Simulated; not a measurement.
# Si2B2Te: a closer look at a trial structure

Method: DFT PBE, scalar-relativistic, plane waves, PAW.

**1. The structure to begin with**

It takes space group I4/mmm (No. 139, tetragonal). Conventional cell: a = 3.970 Å, b = 3.970 Å, c = 8.971 Å, α = 90.00°, β = 90.00°, γ = 90.00°. Si (site symmetry 4mm) has 4 B at 2.22 Å and 1 Si at 2.51 Å as nearest neighbours. B (site symmetry -4m2) is surrounded by 4 Si at 2.22 Å. Around Te (site symmetry 4/mmm) lie 8 B at 3.00 Å and 10 Si at 3.08 to 3.23 Å.

As a file:

```cif
data_structure
_symmetry_space_group_name_H-M 'I4/mmm'
_symmetry_Int_Tables_number 139
_cell_length_a 3.9704
_cell_length_b 3.9704
_cell_length_c 8.9709
_cell_angle_alpha 90.000
_cell_angle_beta 90.000
_cell_angle_gamma 90.000
_cell_volume 141.42
loop_
_atom_site_label
_atom_site_type_symbol
_atom_site_symmetry_multiplicity
_atom_site_Wyckoff_symbol
_atom_site_fract_x
_atom_site_fract_y
_atom_site_fract_z
_atom_site_occupancy
Si1 Si 4 e 0.00000 0.00000 0.35990 1
B1 B 4 d 0.00000 0.50000 0.25000 1
Te1 Te 2 a 0.00000 0.00000 0.00000 1
```

It is the end of an earlier relaxation with the same method, starting from a generated guess, and another structure or a mixture of phases may lie lower. At a tolerance of 0.05 Å it has space group I4/mmm (No. 139); it has 14.14 Å³/atom, an uncorrected energy of +0.96 eV/atom over the elements.

**2. Static run: bands, density of states and charges**

The input, input.yaml:

```yaml
crystal:
  lattice:
    - [-1.9851884838, 1.9851884838, 4.4854399156]
    - [1.9851884838, -1.9851884838, 4.4854399156]
    - [1.9851884838, 1.9851884838, -4.4854399156]
  atoms:
    - { symbol: Si, position: [0.3599029373, 0.3599029373, 0.0] }
    - { symbol: Si, position: [0.6400970627, 0.6400970627, 0.0] }
    - { symbol: B, position: [0.75, 0.25, 0.5] }
    - { symbol: B, position: [0.25, 0.75, 0.5] }
    - { symbol: Te, position: [0.0, 0.0, 0.0] }
basis:
  ecutwfc: 420
kpoints:
  mp_grid: { grid: [14, 14, 14] }
  band_path:
    path:
      - [[0.0, 0.0, 0.0], [0.0, 0.0, 0.5], [0.25, 0.25, 0.25], [0.0, 0.5, 0.0], [0.0, 0.0, 0.0], [0.5, 0.5, -0.5], [0.29897037, 0.70102963, -0.29897037]]
      - [[-0.29897037, 0.29897037, 0.29897037], [0.0, 0.0, 0.0]]
      - [[0.0, 0.0, 0.5], [-0.09794075, 0.09794075, 0.5]]
      - [[0.5, 0.5, -0.09794075], [0.5, 0.5, -0.5]]
    npoints: 14
hamiltonian:
  xc: pbe
scf:
  occupations: { method: gaussian, width: 0.1 }
  n_extra_bands: 12
output:
  forces: true
  stress: true
  eigenvalues: true
  populations: true
  dos: { projected: true, de: 0.02, nscf_kmesh: { grid: [17, 17, 17] } }
  bader: true
  write_density: true
  write_potential: true
  elf: true
  volumetric_format: npy
```

Started as:

```
$ dft run input.yaml --threads 1 --pin off --max-ram 2048MiB --backend cpu --events-out ev --progress --plain --runs-dir out
```

What time and memory should one allow on 1 thread of Intel Xeon 6975P-C (Granite Rapids), shared host?

About 57 s, with a peak of 0.78 GiB.
